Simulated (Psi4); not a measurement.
**GaF (SMILES [F][Ga]) at SCAN/cc-pVQZ (sweep point 3)**

Aim: the vertical ionisation energy of GaF at SCAN/cc-pVQZ (sweep point 3), from 2 runs. 

The calculation is run with Psi4 1.11.

### 1 Starting point

GaF: 2 atoms, total charge 0, spin state singlet. SMILES: `[F][Ga]`. The coordinates come from a PBE0-D4/def2-TZVP relaxation.

Bond lengths: F1–Ga2 1.787 Å.

### 2 A single-point energy at SCAN/cc-pVQZ (sweep point 3)

Contents of input.in:

```
memory 1600 mb

molecule {
  F      0.00000000     0.00000000     0.01190527
  Ga     0.00000000     0.00000000     3.38799548
  units bohr
  symmetry c1
}

set basis cc-pVQZ
set puream true
set scf_type pk
set dft_radial_points 99
set dft_spherical_points 590

energy_value, wavefunction = energy("scan", return_wfn=True)
```

Started as:

```bash
psi4 -n 1 input.in input.out
```

input.out:

```text
[...]
  Running in c1 symmetry.
[...]
  Nuclear repulsion =   82.639971874448236
[...]
  Multiplicity = 1
[...]
  Nalpha       = 20
  Nbeta        = 20
[...]
    Number of basis functions: 123
[...]
   @RKS iter   1: -2023.40207955815822   -1.97445e+00   2.10630e-02 DIIS/ADIIS
[...]
   @RKS iter   9: -2024.95244094264081   -1.52250e-07   8.03853e-07 DIIS
[...]
    Orbital Energies [Eh]
    ---------------------
    Doubly Occupied:
       1A   -372.092355     2A    -45.780551     3A    -40.494322
       4A    -40.494322     5A    -40.491171     6A    -24.421664
       7A     -5.451515     8A     -3.714145     9A     -3.714145
      10A     -3.705855    11A     -1.074948    12A     -0.758405
      13A     -0.758405    14A     -0.752723    15A     -0.752723
      16A     -0.748778    17A     -0.403665    18A     -0.333162
      19A     -0.333162    20A     -0.259390
[...]
  @RKS Final Energy: -2024.95244094264081
   => Energetics <=
    Nuclear Repulsion Energy =             82.6399718744482357
    One-Electron Energy =               -2989.0847228081852336
    Two-Electron Energy =                 967.1417852985207446
    DFT Exchange-Correlation Energy =     -85.6494753074246944
    Empirical Dispersion Energy =           0.0000000000000000
    VV10 Nonlocal Energy =                  0.0000000000000000
    Total Energy =                      -2024.9524409426408056
[...]
 Multipole Moments:
 ------------------------------------------------------------------------------------
     Multipole            Electronic (a.u.)      Nuclear  (a.u.)        Total (a.u.)
 ------------------------------------------------------------------------------------
 L = 1.  Multiply by 2.5417464519 to convert [e a0] to [Debye]
 Dipole X            :          0.0000000            0.0000000            0.0000000
 Dipole Y            :          0.0000000            0.0000000            0.0000000
 Dipole Z            :          2.0325118           -1.2049111            0.8276007
 Magnitude           :                                                    0.8276007
[...]
```

Run time: 61 s. Hardware: 1 thread of Intel Xeon at 2.70GHz, shared host; peak memory 1.6 GiB.

### 3 The doublet cation

Contents of input.dat:

```
memory 1600 MB

molecule molecule1 {
  1 2
  F      0.00000000     0.00000000     0.01190527
  Ga     0.00000000     0.00000000     3.38799548
  units bohr
  symmetry c1
}

set basis cc-pVQZ
set reference uks
set puream true
set scf_type pk
set dft_radial_points 99
set dft_spherical_points 590
set maxiter 100

energy('scan')
```

Started as:

```bash
psi4 -i input.dat -o output.dat -n 1
```

output.dat:

```text
[...]
  Running in c1 symmetry.
[...]
  Nuclear repulsion =   82.639971874448236
[...]
  Multiplicity = 2
[...]
  Nalpha       = 20
  Nbeta        = 19
[...]
    Number of basis functions: 123
[...]
   @UKS iter   1: -2022.85297547197933   -1.42534e+00   2.13949e-02 DIIS/ADIIS
[...]
   @UKS iter  11: -2024.56857691663822   -1.70846e-08   3.94663e-07 DIIS
[...]
   @S^2 Observed:                7.555888892E-01
[...]
    Orbital Energies [Eh]
    ---------------------
    Alpha Occupied:
       1A   -372.444896     2A    -46.128776     3A    -40.843087
       4A    -40.843087     5A    -40.840164     6A    -24.734098
       7A     -5.804102     8A     -4.067181     9A     -4.067181
      10A     -4.058471    11A     -1.378736    12A     -1.110969
      13A     -1.110968    14A     -1.105327    15A     -1.105327
      16A     -1.100628    17A     -0.715891    18A     -0.619051
      19A     -0.619051    20A     -0.588086
    Alpha Virtual:
      21A     -0.350124    22A     -0.350124    23A     -0.236901
      24A     -0.073940    25A     -0.043461    26A     -0.043461
[...]
  @UKS Final Energy: -2024.56857691663822
   => Energetics <=
    Nuclear Repulsion Energy =             82.6399718744482357
    One-Electron Energy =               -2975.7047197916772348
    Two-Electron Energy =                 953.8701510034020430
    DFT Exchange-Correlation Energy =     -85.3739800028112512
    Empirical Dispersion Energy =           0.0000000000000000
    VV10 Nonlocal Energy =                  0.0000000000000000
    Total Energy =                      -2024.5685769166382215
[...]
 Multipole Moments:
 ------------------------------------------------------------------------------------
     Multipole            Electronic (a.u.)      Nuclear  (a.u.)        Total (a.u.)
 ------------------------------------------------------------------------------------
 L = 1.  Multiply by 2.5417464519 to convert [e a0] to [Debye]
 Dipole X            :         -0.0000000            0.0000000           -0.0000000
 Dipole Y            :         -0.0000000            0.0000000           -0.0000000
 Dipole Z            :          2.6591125           -1.2049111            1.4542014
 Magnitude           :                                                    1.4542014
[...]
```

Wall time 66 s (1 thread of Intel Xeon at 2.70GHz, shared host); peak memory 1.6 GiB.

### 4 Results

At SCAN/cc-pVQZ (sweep point 3):

| quantity | value |
| --- | --- |
| singlet GaF: total energy | -2024.95244 Eh |
| singlet GaF: dipole moment | 2.10 D |
| singlet GaF: HOMO energy | -7.06 eV |
| singlet GaF: LUMO energy | -1.98 eV |
| singlet GaF: HOMO–LUMO gap | 5.08 eV |
| doublet cation: total energy | -2024.56858 Eh |
| doublet cation: HOMO energy (highest over α and β) | -16.00 eV |
| doublet cation: LUMO energy (lowest over α and β) | -13.71 eV |
| doublet cation: ⟨S²⟩ | 0.756 |
| vertical ionisation energy (to the doublet cation) | 10.445 eV |

In words: Removing an electron at fixed nuclei costs 10.45 eV (1008 kJ/mol). The negative HOMO energy of the first species, 7.06 eV, lies 3.39 eV below that difference.
